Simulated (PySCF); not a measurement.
# C₃H₇NSSi: core binding energies at several levels of theory, part 2 of 4

PySCF 2.14.0. Atoms count from 0. Earlier steps stand in the parts before.

### Step 5. Core holes by ΔSCF: PBE0, X2C

What the job is given:

```
{"job": {"kind": "xps", "xc": "PBE0"}, "charge": 0, "multiplicity": 1}
C      1.599839     0.792057     0.263227
N      0.241030     0.540564    -0.129974
Si    -0.944410    -0.785541    -0.143969
C     -1.891659     0.670762    -0.882854
C     -0.606113     1.470268    -0.668952
S     -0.317651     3.047137    -1.000471
H      1.800351     1.866967     0.136839
H      2.306182     0.221858    -0.361920
H      1.761027     0.513297     1.316196
H     -1.317325    -1.282020     1.212527
H     -0.573279    -1.941734    -1.010367
H     -2.738003     1.079389    -0.312460
H     -2.175546     0.619099    -1.943617
```

Method: delta-SCF UKS PBE0, pcX-2 on the ionised atom, pcseg-1 elsewhere, spin-free X2C.

The program printed:

```text
ground state, core basis on atom 0 (C), 158 functions
  cycle   1  E = -861.99911931  |g| = 4.11e-01
  cycle   2  E = -861.88961642  |g| = 7.31e-01
  cycle   3  E = -862.04881765  |g| = 1.58e-01
  cycle   4  E = -862.05505569  |g| = 4.10e-02
  cycle   5  E = -862.05541261  |g| = 1.49e-02
  cycle   6  E = -862.05546129  |g| = 3.86e-03
  cycle   7  E = -862.05546710  |g| = 8.29e-04
  cycle   8  E = -862.05546643  |g| = 2.55e-04
  E(ground) = -862.05520197 Eh
hole in C 1s of atom 0
  cycle   1  E = -850.79816155  |g| = 1.51e+00
  cycle   2  E = -849.79368229  |g| = 1.96e+00
  cycle   3  E = -851.18706733  |g| = 5.33e-01
  cycle   4  E = -851.26140650  |g| = 4.23e-01
  cycle   5  E = -851.34532584  |g| = 1.03e-01
  cycle   6  E = -851.34937462  |g| = 5.34e-02
  cycle   7  E = -851.35086221  |g| = 1.03e-02
  cycle   8  E = -851.35091915  |g| = 2.79e-03
  cycle   9  E = -851.35092517  |g| = 9.02e-04
  cycle  10  E = -851.35092668  |g| = 4.27e-04
  E(ion) = -851.35059965 Eh   <S^2> = 0.7630   hole on atom = 1.000   binding energy = 291.287 eV
ground state, core basis on atom 1 (N), 158 functions
  cycle   1  E = -862.06986482  |g| = 7.51e-02
  cycle   2  E = -862.06959690  |g| = 4.16e-02
  cycle   3  E = -862.06941922  |g| = 4.87e-02
  cycle   4  E = -862.06998924  |g| = 4.96e-03
  cycle   5  E = -862.06999723  |g| = 7.80e-04
  cycle   6  E = -862.06999864  |g| = 2.34e-04
  E(ground) = -862.06993038 Eh
hole in N 1s of atom 1
  cycle   1  E = -846.46580655  |g| = 1.89e+00
  cycle   2  E = -845.15343537  |g| = 2.44e+00
  cycle   3  E = -846.95784996  |g| = 6.38e-01
  cycle   4  E = -847.00055877  |g| = 5.95e-01
  cycle   5  E = -847.19572094  |g| = 6.96e-02
  cycle   6  E = -847.19745089  |g| = 2.18e-02
  cycle   7  E = -847.19769947  |g| = 6.13e-03
  cycle   8  E = -847.19772092  |g| = 1.58e-03
  cycle   9  E = -847.19772375  |g| = 7.56e-04
  cycle  10  E = -847.19772508  |g| = 3.71e-04
  E(ion) = -847.19760549 Eh   <S^2> = 0.7635   hole on atom = 1.000   binding energy = 404.697 eV
ground state, core basis on atom 2 (Si), 169 functions
  cycle   1  E = -862.12694451  |g| = 2.11e-01
  cycle   2  E = -862.12669337  |g| = 5.67e-02
  cycle   3  E = -862.12596912  |g| = 7.74e-02
  cycle   4  E = -862.12724762  |g| = 1.29e-02
  cycle   5  E = -862.12728995  |g| = 3.18e-03
  cycle   6  E = -862.12729124  |g| = 5.23e-04
  cycle   7  E = -862.12729138  |g| = 8.35e-05
  E(ground) = -862.12706363 Eh
hole in Si 1s of atom 2
  cycle   1  E = -793.23550707  |g| = 4.39e+00
  cycle   2  E = -791.88250404  |g| = 2.47e+00
  cycle   3  E = -791.45540956  |g| = 2.08e+00
  cycle   4  E = -794.18658161  |g| = 5.01e-01
  cycle   5  E = -794.22467703  |g| = 4.60e-01
  cycle   6  E = -794.31809979  |g| = 5.12e-02
  cycle   7  E = -794.31919170  |g| = 2.64e-02
  cycle   8  E = -794.31955485  |g| = 5.70e-03
  cycle   9  E = -794.31957735  |g| = 2.42e-03
  cycle  10  E = -794.31957905  |g| = 1.49e-03
  cycle  11  E = -794.31958021  |g| = 2.37e-04
  E(ion) = -794.31937338 Eh   <S^2> = 0.7521   hole on atom = 1.000   binding energy = 1845.141 eV
hole in Si 2p of atom 2
  cycle   1  E = -857.84648030  |g| = 1.23e+00
  cycle   2  E = -856.39596119  |g| = 1.66e+00
  cycle   3  E = -857.75839691  |g| = 7.52e-01
  cycle   4  E = -858.15456598  |g| = 2.18e-01
  cycle   5  E = -858.16570510  |g| = 1.83e-01
  cycle   6  E = -858.18124079  |g| = 1.83e-02
  cycle   7  E = -858.18139328  |g| = 8.71e-03
  cycle   8  E = -858.18142628  |g| = 3.88e-03
  cycle   9  E = -858.18143440  |g| = 1.21e-03
  cycle  10  E = -858.18143562  |g| = 4.75e-04
  E(ion) = -858.18122175 Eh   <S^2> = 0.7547   hole on atom = 1.002   binding energy = 107.372 eV
  2p3/2 = 107.120 eV   2p1/2 = 107.738 eV
ground state, core basis on atom 3 (C), 158 functions
  cycle   1  E = -862.05833014  |g| = 5.95e-02
  cycle   2  E = -862.05825640  |g| = 2.47e-02
  cycle   3  E = -862.05816397  |g| = 3.06e-02
  cycle   4  E = -862.05841943  |g| = 5.19e-03
  cycle   5  E = -862.05842566  |g| = 1.19e-03
  cycle   6  E = -862.05842585  |g| = 1.80e-04
  E(ground) = -862.05793430 Eh
hole in C 1s of atom 3
  cycle   1  E = -850.82134061  |g| = 1.52e+00
  cycle   2  E = -850.00238312  |g| = 1.90e+00
  cycle   3  E = -851.27781517  |g| = 4.57e-01
  cycle   4  E = -851.29258090  |g| = 4.31e-01
  cycle   5  E = -851.39289571  |g| = 8.65e-02
  cycle   6  E = -851.39552067  |g| = 4.44e-02
  cycle   7  E = -851.39639266  |g| = 5.12e-03
  cycle   8  E = -851.39640839  |g| = 2.14e-03
  cycle   9  E = -851.39641352  |g| = 7.06e-04
  cycle  10  E = -851.39641393  |g| = 2.34e-04
  E(ion) = -851.39595969 Eh   <S^2> = 0.7642   hole on atom = 1.000   binding energy = 290.127 eV
ground state, core basis on atom 4 (C), 158 functions
  cycle   1  E = -862.06012808  |g| = 6.18e-02
  cycle   2  E = -862.05992538  |g| = 3.68e-02
  cycle   3  E = -862.05996103  |g| = 3.40e-02
  cycle   4  E = -862.06025018  |g| = 7.22e-03
  cycle   5  E = -862.06026512  |g| = 9.12e-04
  cycle   6  E = -862.06026425  |g| = 1.65e-04
  E(ground) = -862.05995529 Eh
hole in C 1s of atom 4
  cycle   1  E = -850.74063955  |g| = 1.53e+00
  cycle   2  E = -849.34623227  |g| = 2.27e+00
  cycle   3  E = -851.13845251  |g| = 5.66e-01
  cycle   4  E = -851.08353018  |g| = 6.51e-01
  cycle   5  E = -851.32505607  |g| = 7.22e-02
  cycle   6  E = -851.32720579  |g| = 3.29e-02
  cycle   7  E = -851.32779128  |g| = 9.75e-03
  cycle   8  E = -851.32790325  |g| = 4.78e-03
  cycle   9  E = -851.32802998  |g| = 3.80e-03
  cycle  10  E = -851.32816651  |g| = 3.28e-03
  cycle  11  E = -851.32831911  |g| = 2.97e-03
  cycle  12  E = -851.32854059  |g| = 2.35e-03
  cycle  13  E = -851.32857744  |g| = 7.43e-04
  cycle  14  E = -851.32857912  |g| = 3.63e-04
  E(ion) = -851.32824678 Eh   <S^2> = 0.9038   hole on atom = 1.000   binding energy = 292.025 eV
ground state, core basis on atom 5 (S), 169 functions
  cycle   1  E = -862.19171087  |g| = 2.78e-01
  cycle   2  E = -862.19175204  |g| = 3.88e-02
  cycle   3  E = -862.19149782  |g| = 4.36e-02
  cycle   4  E = -862.19189472  |g| = 1.39e-02
  cycle   5  E = -862.19194595  |g| = 2.87e-03
  cycle   6  E = -862.19194700  |g| = 5.79e-04
  cycle   7  E = -862.19194787  |g| = 1.11e-04
  E(ground) = -862.19185515 Eh
hole in S 1s of atom 5
  cycle   1  E = -770.10831387  |g| = 5.13e+00
  cycle   2  E = -770.46351413  |g| = 2.10e+00
  cycle   3  E = -770.63387772  |g| = 1.14e+00
  cycle   4  E = -771.21167504  |g| = 4.74e-01
  cycle   5  E = -771.31432209  |g| = 1.69e-01
  cycle   6  E = -771.32654557  |g| = 4.44e-02
  cycle   7  E = -771.32714000  |g| = 2.97e-02
  cycle   8  E = -771.32756780  |g| = 3.60e-03
  cycle   9  E = -771.32757248  |g| = 1.40e-03
  cycle  10  E = -771.32757482  |g| = 3.34e-04
  E(ion) = -771.32748765 Eh   <S^2> = 0.7517   hole on atom = 1.000   binding energy = 2472.545 eV
hole in S 2p of atom 5
  cycle   1  E = -855.59764442  |g| = 1.52e+00
  cycle   2  E = -855.54735463  |g| = 1.21e+00
  cycle   3  E = -855.94319328  |g| = 4.44e-01
  cycle   4  E = -856.02936453  |g| = 1.70e-01
  cycle   5  E = -856.04106118  |g| = 4.69e-02
  cycle   6  E = -856.04215479  |g| = 1.19e-02
  cycle   7  E = -856.04222892  |g| = 3.61e-03
  cycle   8  E = -856.04223426  |g| = 1.28e-03
  cycle   9  E = -856.04223454  |g| = 3.21e-04
  E(ion) = -856.04214868 Eh   <S^2> = 0.7522   hole on atom = 1.001   binding energy = 167.342 eV
  2p3/2 = 167.037 eV   2p1/2 = 168.261 eV
```

Run time: 83 s. Hardware: 1 thread of Arm Neoverse V1, shared host; peak memory 0.69 GiB.

Binding energies by hole, beside the orbital energy of the ground state; the difference holds orbital relaxation and, for a density functional, its self-interaction error:

| hole | stands for | environment | ΔSCF (eV; 2p as the shell's mean) | −ε (eV) | ⟨S²⟩ |
| --- | --- | --- | --- | --- | --- |
| C1s on C0 | C0 | methyl carbon bonded to N | 291.29 | 279.4 | 0.763 |
| N1s on N1 | N1 | thioamide-type nitrogen | 404.70 | 392.7 | 0.763 |
| Si1s on Si2 | Si2 | silicon bonded to C, N, 2 H, in a 4-membered ring | 1845.14 | 1807.6 | 0.752 |
| Si2p on Si2 | Si2 | silicon bonded to C, N, 2 H, in a 4-membered ring | 107.33 | 100.5 | 0.755 |
| C1s on C3 | C3 | sp3 CH2 bonded to Si | 290.13 | 278.8 | 0.764 |
| C1s on C4 | C4 | thiocarbonyl carbon | 292.02 (doubtful) | 281.0 | 0.904 |
| S1s on S5 | S5 | thione sulfur | 2472.55 | 2428.4 | 0.752 |
| S2p on S5 | S5 | thione sulfur | 167.44 | 160.1 | 0.752 |

Doubtful: the ion did not converge, its hole moved, or its ⟨S²⟩ is well above 0.75.

With the spin-orbit splitting: Si2 2p3/2 107.12, 2p1/2 107.74 eV; S5 2p3/2 167.04, 2p1/2 168.26 eV. The table gives each 2p level as the mean over the whole 2p shell (two parts 2p3/2, one part 2p1/2), which differs a little from the single hole in the log.

### Step 6. Core-electron binding energies: PBE, X2C

The job, as its differences from that of step 5:

```diff
@@ -1,2 +1,2 @@
-{"job": {"kind": "xps", "xc": "PBE0"}, "charge": 0, "multiplicity": 1}
+{"job": {"kind": "xps", "xc": "PBE"}, "charge": 0, "multiplicity": 1}
 C      1.599839     0.792057     0.263227
```

Method: delta-SCF UKS PBE, pcX-2 on the ionised atom, pcseg-1 elsewhere, spin-free X2C.

The program printed:

```text
ground state, core basis on atom 0 (C), 158 functions
  cycle   1  E = -861.91373229  |g| = 4.85e-01
  cycle   2  E = -861.57439164  |g| = 1.08e+00
  cycle   3  E = -861.94509020  |g| = 3.73e-01
  cycle   4  E = -861.98506325  |g| = 1.13e-01
  cycle   5  E = -861.98772826  |g| = 5.09e-02
  cycle   6  E = -861.98837684  |g| = 1.48e-02
  cycle   7  E = -861.98842841  |g| = 6.44e-03
  cycle   8  E = -861.98844076  |g| = 9.83e-04
  cycle   9  E = -861.98844130  |g| = 2.73e-04
  E(ground) = -861.98812040 Eh
hole in C 1s of atom 0
  cycle   1  E = -850.74373612  |g| = 1.52e+00
  cycle   2  E = -847.66895270  |g| = 2.71e+00
  cycle   3  E = -850.46542626  |g| = 1.17e+00
  cycle   4  E = -851.13904134  |g| = 5.99e-01
  cycle   5  E = -851.27726402  |g| = 2.07e-01
  cycle   6  E = -851.28654801  |g| = 1.54e-01
  cycle   7  E = -851.29780275  |g| = 4.92e-02
  cycle   8  E = -851.29926755  |g| = 1.42e-02
  cycle   9  E = -851.29941968  |g| = 1.92e-03
  cycle  10  E = -851.29942179  |g| = 5.47e-04
  cycle  11  E = -851.29942161  |g| = 2.98e-04
  E(ion) = -851.29902306 Eh   <S^2> = 0.7607   hole on atom = 1.000   binding energy = 290.865 eV
ground state, core basis on atom 1 (N), 158 functions
  cycle   1  E = -862.00169752  |g| = 9.37e-02
  cycle   2  E = -862.00034092  |g| = 7.97e-02
  cycle   3  E = -861.99889773  |g| = 1.06e-01
  cycle   4  E = -862.00180039  |g| = 1.67e-02
  cycle   5  E = -862.00188911  |g| = 3.15e-03
  cycle   6  E = -862.00189047  |g| = 9.00e-04
  cycle   7  E = -862.00189145  |g| = 2.06e-04
  E(ground) = -862.00181560 Eh
hole in N 1s of atom 1
  cycle   1  E = -846.41007694  |g| = 1.91e+00
  cycle   2  E = -843.52223979  |g| = 3.13e+00
  cycle   3  E = -846.59745592  |g| = 9.08e-01
  cycle   4  E = -846.51642993  |g| = 1.03e+00
  cycle   5  E = -847.13384846  |g| = 1.31e-01
  cycle   6  E = -847.13835812  |g| = 7.86e-02
  cycle   7  E = -847.14136175  |g| = 2.41e-02
  cycle   8  E = -847.14163154  |g| = 6.67e-03
  cycle   9  E = -847.14165969  |g| = 8.16e-04
  cycle  10  E = -847.14165871  |g| = 3.63e-04
  E(ion) = -847.14150768 Eh   <S^2> = 0.7606   hole on atom = 1.000   binding energy = 404.370 eV
ground state, core basis on atom 2 (Si), 169 functions
  cycle   1  E = -862.05995975  |g| = 2.69e-01
  cycle   2  E = -862.05912230  |g| = 8.38e-02
  cycle   3  E = -862.05474944  |g| = 1.56e-01
  cycle   4  E = -862.05996463  |g| = 3.90e-02
  cycle   5  E = -862.06036348  |g| = 1.28e-02
  cycle   6  E = -862.06041478  |g| = 2.50e-03
  cycle   7  E = -862.06041350  |g| = 5.00e-04
  E(ground) = -862.06013172 Eh
hole in Si 1s of atom 2
  cycle   1  E = -793.20413439  |g| = 4.42e+00
  cycle   2  E = -790.08306795  |g| = 3.14e+00
  cycle   3  E = -783.70899313  |g| = 3.22e+00
  cycle   4  E = -793.99337787  |g| = 7.06e-01
  cycle   5  E = -793.47874640  |g| = 1.23e+00
  cycle   6  E = -794.24154801  |g| = 3.06e-01
  cycle   7  E = -794.29070256  |g| = 1.33e-01
  cycle   8  E = -794.29516779  |g| = 7.78e-02
  cycle   9  E = -794.29930285  |g| = 1.05e-02
  cycle  10  E = -794.29934565  |g| = 5.59e-03
  cycle  11  E = -794.29936452  |g| = 1.08e-03
  cycle  12  E = -794.29936483  |g| = 4.50e-04
  E(ion) = -794.29911321 Eh   <S^2> = 0.7518   hole on atom = 1.000   binding energy = 1843.871 eV
hole in Si 2p of atom 2
  cycle   1  E = -857.79061522  |g| = 1.24e+00
  cycle   2  E = -855.20314130  |g| = 2.14e+00
  cycle   3  E = -857.45313799  |g| = 9.43e-01
  cycle   4  E = -858.06219046  |g| = 3.75e-01
  cycle   5  E = -858.07070436  |g| = 3.48e-01
  cycle   6  E = -858.12946528  |g| = 4.59e-02
  cycle   7  E = -858.13040112  |g| = 2.39e-02
  cycle   8  E = -858.13059596  |g| = 1.26e-02
  cycle   9  E = -858.13070211  |g| = 2.97e-03
  cycle  10  E = -858.13070485  |g| = 1.12e-03
  cycle  11  E = -858.13070688  |g| = 2.46e-04
  E(ion) = -858.13044660 Eh   <S^2> = 0.7545   hole on atom = 1.002   binding energy = 106.932 eV
  2p3/2 = 106.670 eV   2p1/2 = 107.296 eV
ground state, core basis on atom 3 (C), 158 functions
  cycle   1  E = -861.99051221  |g| = 7.50e-02
  cycle   2  E = -861.99007868  |g| = 4.56e-02
  cycle   3  E = -861.98931063  |g| = 6.77e-02
  cycle   4  E = -861.99058834  |g| = 2.00e-02
  cycle   5  E = -861.99068782  |g| = 5.36e-03
  cycle   6  E = -861.99069386  |g| = 7.13e-04
  cycle   7  E = -861.99069415  |g| = 1.98e-04
  E(ground) = -861.99007896 Eh
hole in C 1s of atom 3
  cycle   1  E = -850.76734589  |g| = 1.53e+00
  cycle   2  E = -848.51124752  |g| = 2.62e+00
  cycle   3  E = -851.02066037  |g| = 7.13e-01
  cycle   4  E = -850.87744684  |g| = 8.86e-01
  cycle   5  E = -851.29912682  |g| = 2.99e-01
  cycle   6  E = -851.33052180  |g| = 1.64e-01
  cycle   7  E = -851.34400963  |g| = 1.99e-02
  cycle   8  E = -851.34417181  |g| = 7.93e-03
  cycle   9  E = -851.34421671  |g| = 1.79e-03
  cycle  10  E = -851.34421738  |g| = 4.89e-04
  E(ion) = -851.34365451 Eh   <S^2> = 0.7616   hole on atom = 1.000   binding energy = 289.704 eV
ground state, core basis on atom 4 (C), 158 functions
  cycle   1  E = -861.99192298  |g| = 7.64e-02
  cycle   2  E = -861.99101057  |g| = 6.46e-02
  cycle   3  E = -861.99058968  |g| = 7.33e-02
  cycle   4  E = -861.99194754  |g| = 2.42e-02
  cycle   5  E = -861.99210790  |g| = 3.59e-03
  cycle   6  E = -861.99211130  |g| = 5.48e-04
  cycle   7  E = -861.99211120  |g| = 1.12e-04
  E(ground) = -861.99172641 Eh
hole in C 1s of atom 4
  cycle   1  E = -850.69507381  |g| = 1.54e+00
  cycle   2  E = -848.19063896  |g| = 2.81e+00
  cycle   3  E = -850.95096849  |g| = 7.35e-01
  cycle   4  E = -850.51272829  |g| = 1.13e+00
  cycle   5  E = -851.27509980  |g| = 1.24e-01
  cycle   6  E = -851.27943997  |g| = 7.98e-02
  cycle   7  E = -851.28351548  |g| = 1.84e-02
  cycle   8  E = -851.28374294  |g| = 1.04e-02
  cycle   9  E = -851.28380380  |g| = 4.64e-03
  cycle  10  E = -851.28382095  |g| = 1.02e-03
  cycle  11  E = -851.28382342  |g| = 3.54e-04
  E(ion) = -851.28339387 Eh   <S^2> = 0.7747   hole on atom = 1.000   binding energy = 291.389 eV
ground state, core basis on atom 5 (S), 169 functions
  cycle   1  E = -862.12548314  |g| = 3.55e-01
  cycle   2  E = -862.12547658  |g| = 5.51e-02
  cycle   3  E = -862.12469417  |g| = 6.88e-02
  cycle   4  E = -862.12541399  |g| = 3.69e-02
  cycle   5  E = -862.12580770  |g| = 9.84e-03
  cycle   6  E = -862.12582949  |g| = 2.47e-03
  cycle   7  E = -862.12583188  |g| = 6.13e-04
  cycle   8  E = -862.12583071  |g| = 7.19e-05
  E(ground) = -862.12570537 Eh
hole in S 1s of atom 5
  cycle   1  E = -770.08069888  |g| = 5.17e+00
  cycle   2  E = -769.44827863  |g| = 2.70e+00
  cycle   3  E = -766.19072493  |g| = 2.40e+00
  cycle   4  E = -771.06111617  |g| = 6.40e-01
  cycle   5  E = -771.14514573  |g| = 5.57e-01
  cycle   6  E = -771.29860938  |g| = 1.39e-01
  cycle   7  E = -771.30761513  |g| = 5.62e-02
  cycle   8  E = -771.30896900  |g| = 2.50e-02
  cycle   9  E = -771.30923038  |g| = 6.93e-03
  cycle  10  E = -771.30925380  |g| = 2.56e-03
  cycle  11  E = -771.30925509  |g| = 3.62e-04
  E(ion) = -771.30913947 Eh   <S^2> = 0.7513   hole on atom = 1.000   binding energy = 2471.245 eV
hole in S 2p of atom 5
  cycle   1  E = -855.54134353  |g| = 1.53e+00
  cycle   2  E = -854.83641594  |g| = 1.69e+00
  cycle   3  E = -855.67134191  |g| = 7.60e-01
  cycle   4  E = -855.93541200  |g| = 3.42e-01
  cycle   5  E = -855.97813771  |g| = 1.40e-01
  cycle   6  E = -855.98888236  |g| = 3.11e-02
  cycle   7  E = -855.98932962  |g| = 1.07e-02
  cycle   8  E = -855.98939578  |g| = 2.60e-03
  cycle   9  E = -855.98939822  |g| = 1.01e-03
  cycle  10  E = -855.98939907  |g| = 3.37e-04
  E(ion) = -855.98928265 Eh   <S^2> = 0.7513   hole on atom = 1.001   binding energy = 166.981 eV
  2p3/2 = 166.690 eV   2p1/2 = 167.928 eV
```

Wall time 39 s (1 thread of Arm Neoverse V1, shared host); peak memory 0.71 GiB.

Binding energies by hole, beside the orbital energy of the ground state; the difference holds orbital relaxation and, for a density functional, its self-interaction error:

```
       hole  stands for                                        environment  ΔSCF (eV; 2p as the shell's mean)  −ε (eV)   ⟨S²⟩
  C1s on C0          C0                          methyl carbon bonded to N                             290.87    270.1  0.761
  N1s on N1          N1                            thioamide-type nitrogen                             404.37    381.8  0.761
Si1s on Si2         Si2  silicon bonded to C, N, 2 H, in a 4-membered ring                            1843.87   1784.4  0.752
Si2p on Si2         Si2  silicon bonded to C, N, 2 H, in a 4-membered ring                             106.88     94.9  0.755
  C1s on C3          C3                               sp3 CH2 bonded to Si                             289.70    269.5  0.762
  C1s on C4          C4                                thiocarbonyl carbon                             291.39    271.5  0.775
  S1s on S5          S5                                      thione sulfur                            2471.24   2401.6  0.751
  S2p on S5          S5                                      thione sulfur                             167.10    153.5  0.751
```

With the spin-orbit splitting: Si2 2p3/2 106.67, 2p1/2 107.30 eV; S5 2p3/2 166.69, 2p1/2 167.93 eV. The table gives each 2p level as the mean over the whole 2p shell (two parts 2p3/2, one part 2p1/2), which differs a little from the single hole in the log.

(Continued in part 3 of 4.)
